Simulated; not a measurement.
# HfPb: the cost of one run

Method: DFT PBE, scalar-relativistic, plane waves, PAW.

## (1) The system as given

Symmetry: Pm-3m, No. 221, cubic system. The conventional cell has a = 3.303 Å, b = 3.303 Å, c = 3.303 Å, α = 90.00°, β = 90.00°, γ = 90.00°. Hf (site symmetry m-3m) has 8 Zn at 2.86 Å as nearest neighbours. Around Zn (site symmetry m-3m) lie 8 Hf at 2.86 Å.

Structure file:

```xyz
2
Lattice="3.3034 0.0000 0.0000 0.0000 3.3034 0.0000 0.0000 0.0000 3.3034" Properties=species:S:1:pos:R:3 pbc="T T T"
Hf    1.6517    1.6517    1.6517
Zn    0.0000    0.0000    0.0000
```

It goes back to an entry of the Materials Project, which need not be the stable form.

This cell was relaxed beforehand with the same method: volume 18.02 Å³/atom, gap on the mesh none (metal).

## (2) Swap Zn → Pb

The start of HfPb: fractional positions of relaxed HfZn, cell scaled by 1.055, a guess from tabulated radii.

## (3) Quick check of gap, pressure and forces (HfPb)

Input file input.yaml:

```yaml
crystal:
  lattice:
    - [3.4850028829, 0.0, 0.0]
    - [0.0, 3.4850028829, 0.0]
    - [0.0, 0.0, 3.4850028829]
  atoms:
    - { symbol: Hf, position: [0.5, 0.5, 0.5] }
    - { symbol: Pb, position: [0.0, 0.0, 0.0] }
basis:
  ecutwfc: 420
kpoints:
  mp_grid: { grid: [6, 6, 6] }
hamiltonian:
  xc: pbe
scf:
  occupations: { method: gaussian, width: 0.1 }
output:
  forces: true
  stress: true
  eigenvalues: true
```

Q: Estimate wall time and peak memory on 1 thread of an Arm CPU, shared host.

About 1.8 s, with a peak of 0.3 GiB.
